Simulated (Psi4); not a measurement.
# InSiNH6 (SMILES N[SiH2][InH2]): HF/STO-3G

What is the energy change on altering one bond length of InSiNH6 at HF/STO-3G? 

Program for the calculation: Psi4 1.11.

4 further runs of the same task are left out: 4 that didn't finish. Runs told in other sessions of the task aren't counted.

**1. The system as given**

InSiNH6 has 9 atoms, charge 0, and is taken as a singlet. SMILES: `N[SiH2][InH2]`. The coordinates come from a PBE0-D4/def2-TZVP relaxation. This is one conformer, not always the lowest.

Bond lengths: N1–Si2 1.729 Å, Si2–In3 2.572 Å, N1–H4 1.007 Å, N1–H5 1.008 Å, Si2–H6 1.491 Å, Si2–H7 1.501 Å, In3–H8 1.735 Å, In3–H9 1.730 Å. Some angles: N1–Si2–In3 109.0°, N1–Si2–H6 107.5°, N1–Si2–H7 115.0°, In3–Si2–H6 111.6°, In3–Si2–H7 108.8°, Si2–N1–H4 119.3°, Si2–N1–H5 120.1°, Si2–In3–H8 120.6°, Si2–In3–H9 122.7°, H6–Si2–H7 104.9°.

**2. A single-point energy at HF/STO-3G**

Input file input.in:

```
memory 2200 MB

molecule {
  N     -1.68469084     1.11758403    -2.52542999
  Si     0.70637963     1.40595624    -0.31879680
  In     0.50493482    -2.37236218     2.73273295
  H     -2.07038394    -0.59375195    -3.26280113
  H     -1.95718935     2.48687958    -3.82197109
  H      0.32125344     3.84842725     1.03027868
  H      3.32383928     1.57244111    -1.39972014
  H     -1.04161704    -5.13400794     1.87441934
  H      1.89747400    -2.33135512     5.69109920
  units au
  symmetry c1
}

set {
  reference rhf
  puream true
  e_convergence 1e-09
  d_convergence 1e-08
  scf_type pk
}

e_tot, wfn = energy('scf/STO-3G', return_wfn=True)
oeprop(wfn, 'WIBERG_LOWDIN_INDICES', 'MULLIKEN_CHARGES', 'DIPOLE', title='SCF')
```

Launch:

```sh
psi4 -n 1 input.in input.out
```

input.out:

```text
[...]
  Running in c1 symmetry.
[...]
  Nuclear repulsion =  314.772594869917441
[...]
  Multiplicity = 1
[...]
  Nalpha       = 38
  Nbeta        = 38
[...]
    Number of basis functions: 47
[...]
   @RHF iter   1: -6024.41932319834723   -3.65536e+00   1.76434e-02 ADIIS/DIIS
[...]
   @RHF iter  12: -6025.71156837232593   -8.18545e-12   4.38029e-09 DIIS
[...]
    Orbital Energies [Eh]
    ---------------------
    Doubly Occupied:
       1A   -986.846489     2A   -145.983623     3A   -137.995414
       4A   -137.993886     5A   -137.993841     6A    -67.950841
       7A    -27.672468     8A    -24.692122     9A    -24.687268
      10A    -24.687113    11A    -16.557836    12A    -16.557302
      13A    -16.557168    14A    -16.552132    15A    -16.551575
      16A    -15.219039    17A     -5.933851    18A     -4.216712
      19A     -3.959379    20A     -3.958921    21A     -3.958347
      22A     -3.039447    23A     -3.026261    24A     -3.024245
      25A     -1.035586    26A     -0.645520    27A     -0.564096
      28A     -0.538694    29A     -0.532167    30A     -0.530350
      31A     -0.528552    32A     -0.520088    33A     -0.450276
      34A     -0.422354    35A     -0.407544    36A     -0.312732
[...]
  @RHF Final Energy: -6025.71156837232593
   => Energetics <=
    Nuclear Repulsion Energy =            314.7725948699174410
    One-Electron Energy =               -8975.6628412400041270
    Two-Electron Energy =                2635.1786779977605875
    Total Energy =                      -6025.7115683723259281
[...]
 Multipole Moments:
 ------------------------------------------------------------------------------------
     Multipole            Electronic (a.u.)      Nuclear  (a.u.)        Total (a.u.)
 ------------------------------------------------------------------------------------
 L = 1.  Multiply by 2.5417464519 to convert [e a0] to [Debye]
 Dipole X            :          2.3765400           -2.1883149            0.1882251
 Dipole Y            :        -12.8286100           12.6857723           -0.1428377
 Dipole Z            :         13.7905717          -13.9901554           -0.1995837
 Magnitude           :                                                    0.3092975
[...]
  Mulliken Charges: (a.u.)
   Center  Symbol    Alpha    Beta     Spin     Total
       1     N     3.80730  3.80730  0.00000 -0.61461
       2    SI     6.68339  6.68339  0.00000  0.63323
       3    IN    24.26671 24.26671  0.00000  0.46657
       4     H     0.42901  0.42901  0.00000  0.14198
       5     H     0.42909  0.42909  0.00000  0.14182
       6     H     0.58964  0.58964  0.00000 -0.17928
       7     H     0.59567  0.59567  0.00000 -0.19135
       8     H     0.60017  0.60017  0.00000 -0.20035
       9     H     0.59901  0.59901  0.00000 -0.19802
   Total alpha = 38.00000, Total beta = 38.00000, Total charge = -0.00000
[...]
```

Run time: 1.6 s. Hardware: 1 thread of Intel Xeon 6975P-C (Granite Rapids), shared host; peak memory 0.19 GiB.

**3. The distorted shape: energy and gradient at HF/STO-3G**

Input file run.py:

```python
import psi4

psi4.set_memory(2200000000)
psi4.set_num_threads(1)
psi4.core.set_output_file('h6innsi.out', False)

geom = psi4.geometry("""
0 1
N     -1.081293     0.568510    -1.511553
Si     0.373800     0.744000    -0.168700
In     0.267200    -1.255400     1.446100
H     -1.285393    -0.337090    -1.901753
H     -1.225493     1.293110    -2.197653
H      0.170000     2.036500     0.545200
H      1.758900     0.832100    -0.740700
H     -0.551200    -2.716800     0.991900
H      1.004100    -1.233700     3.011600
symmetry c1
""")

psi4.set_options({
    'puream': True,
    'e_convergence': 1e-09,
    'd_convergence': 1e-08,
    'scf_type': 'pk',
})

e, wfn = psi4.gradient('hf/STO-3G', molecule=geom, return_wfn=True)
psi4.oeprop(wfn, 'MULLIKEN_CHARGES', 'QUADRUPOLE', 'MAYER_INDICES', title='HF')
print('gradient / Eh bohr^-1')
print(e.np.round(6))
print(f'energy = {wfn.energy():.10f} Eh')
```

Launch:

```sh
python run.py
```

h6innsi.out:

```text
[...]
  Running in c1 symmetry.
[...]
  Nuclear repulsion =  306.662037817365160
[...]
  Multiplicity = 1
[...]
  Nalpha       = 38
  Nbeta        = 38
[...]
    Number of basis functions: 47
[...]
   @RHF iter   1: -6024.18863657179827   -3.63398e+00   1.78826e-02 ADIIS/DIIS
[...]
   @RHF iter  12: -6025.68170655934318   -1.18234e-11   6.28232e-09 DIIS
[...]
    Orbital Energies [Eh]
    ---------------------
    Doubly Occupied:
       1A   -986.852757     2A   -145.989816     3A   -138.001620
       4A   -138.000098     5A   -138.000037     6A    -67.956557
       7A    -27.678589     8A    -24.698249     9A    -24.693428
      10A    -24.693209    11A    -16.563976    12A    -16.563468
      13A    -16.563274    14A    -16.558279    15A    -16.557721
      16A    -15.200437    17A     -5.939313    18A     -4.222656
      19A     -3.964656    20A     -3.964263    21A     -3.962976
      22A     -3.045351    23A     -3.032319    24A     -3.030098
      25A     -0.994637    26A     -0.641826    27A     -0.544857
      28A     -0.538274    29A     -0.536425    30A     -0.535376
      31A     -0.534390    32A     -0.525320    33A     -0.426049
      34A     -0.415899    35A     -0.393772    36A     -0.315701
[...]
  @RHF Final Energy: -6025.68170655934318
   => Energetics <=
    Nuclear Repulsion Energy =            306.6620378173651602
    One-Electron Energy =               -8959.3428176964916929
    Two-Electron Energy =                2626.9990733197842019
    Total Energy =                      -6025.6817065593422740
[...]
  -Total Gradient:
     Atom            X                  Y                   Z
    ------   -----------------  -----------------  -----------------
       1       -0.063791217560    -0.020370700961    -0.093930396877
       2        0.040913064717    -0.000581186543     0.045927765566
       3        0.003953729660     0.023361032105    -0.015715655727
       4       -0.006619654383     0.014338623830     0.008704643046
       5       -0.006721890802    -0.008995560205     0.012980274557
       6       -0.001272073880     0.026039027291     0.020972309562
       7        0.036225588127    -0.000573764392    -0.004137713051
       8       -0.017199174528    -0.031130362925    -0.008159094600
       9        0.014511628512    -0.002087107473     0.033357867479
[...]
 Multipole Moments:
 ------------------------------------------------------------------------------------
     Multipole            Electronic (a.u.)      Nuclear  (a.u.)        Total (a.u.)
 ------------------------------------------------------------------------------------
 L = 1.  Multiply by 2.5417464519 to convert [e a0] to [Debye]
 Dipole X            :          3.1357913           -2.7363340            0.3994574
 Dipole Y            :        -12.7684966           12.6196784           -0.1488182
 Dipole Z            :         14.4957477          -14.4959021           -0.0001544
 Magnitude           :                                                    0.4262782
 L = 2.  Multiply by 1.3450342976 to convert [e a0^2] to [Debye ang]
 Quadrupole XX       :       -102.8633781           70.5965547          -32.2668234
 Quadrupole XY       :         33.1850870          -33.7453138           -0.5602268
[...]
  Mulliken Charges: (a.u.)
   Center  Symbol    Alpha    Beta     Spin     Total
       1     N     3.78230  3.78230  0.00000 -0.56460
       2    SI     6.72220  6.72220  0.00000  0.55560
       3    IN    24.25699 24.25699  0.00000  0.48603
       4     H     0.43583  0.43583  0.00000  0.12835
       5     H     0.43572  0.43572  0.00000  0.12857
       6     H     0.58346  0.58346  0.00000 -0.16693
       7     H     0.58718  0.58718  0.00000 -0.17436
       8     H     0.59880  0.59880  0.00000 -0.19761
       9     H     0.59752  0.59752  0.00000 -0.19504
   Total alpha = 38.00000, Total beta = 38.00000, Total charge = -0.00000
[...]
```

The script printed:

```text
gradient / Eh bohr^-1
[[-0.063791 -0.020371 -0.09393 ]
 [ 0.040913 -0.000581  0.045928]
 [ 0.003954  0.023361 -0.015716]
 [-0.00662   0.014339  0.008705]
 [-0.006722 -0.008996  0.01298 ]
 [-0.001272  0.026039  0.020972]
 [ 0.036226 -0.000574 -0.004138]
 [-0.017199 -0.03113  -0.008159]
 [ 0.014512 -0.002087  0.033358]]
energy = -6025.6817065593 Eh
```

It took 2.4 s on 1 thread of Intel Xeon 6975P-C (Granite Rapids), shared host; peak memory 0.19 GiB.

**4. What came out**

At HF/STO-3G:

| quantity | value |
| --- | --- |
| first shape: total energy | -6025.71157 Eh |
| first shape: dipole moment | 0.79 D |
| first shape: HOMO energy | -6.94 eV |
| first shape: LUMO energy | 5.52 eV |
| first shape: HOMO–LUMO gap | 12.46 eV |
| distorted shape: total energy | -6025.68171 Eh |
| distorted shape: dipole moment | 1.08 D |
| distorted shape: HOMO energy | -7.15 eV |
| distorted shape: LUMO energy | 5.40 eV |
| distorted shape: HOMO–LUMO gap | 12.55 eV |
| distorted shape: largest force on an atom | 5.932 eV/Å |
| energy change with the N1–Si2 bond stretched from 1.729 to 1.988 Å | 0.813 eV |

With the N1–Si2 bond stretched from 1.729 to 1.988 Å the energy rises by 0.81 eV (78.4 kJ/mol). The first shape isn't relaxed at this level, so the change isn't measured from a minimum. The minimal basis adds a large error of its own. Relativity is left out (first shape) although the molecule holds a heavy atom. Mulliken charges (distorted shape) run from -0.56 on N1 to +0.56 on Si2; they depend strongly on the basis. Relativity is left out (distorted shape) although the molecule holds a heavy atom.
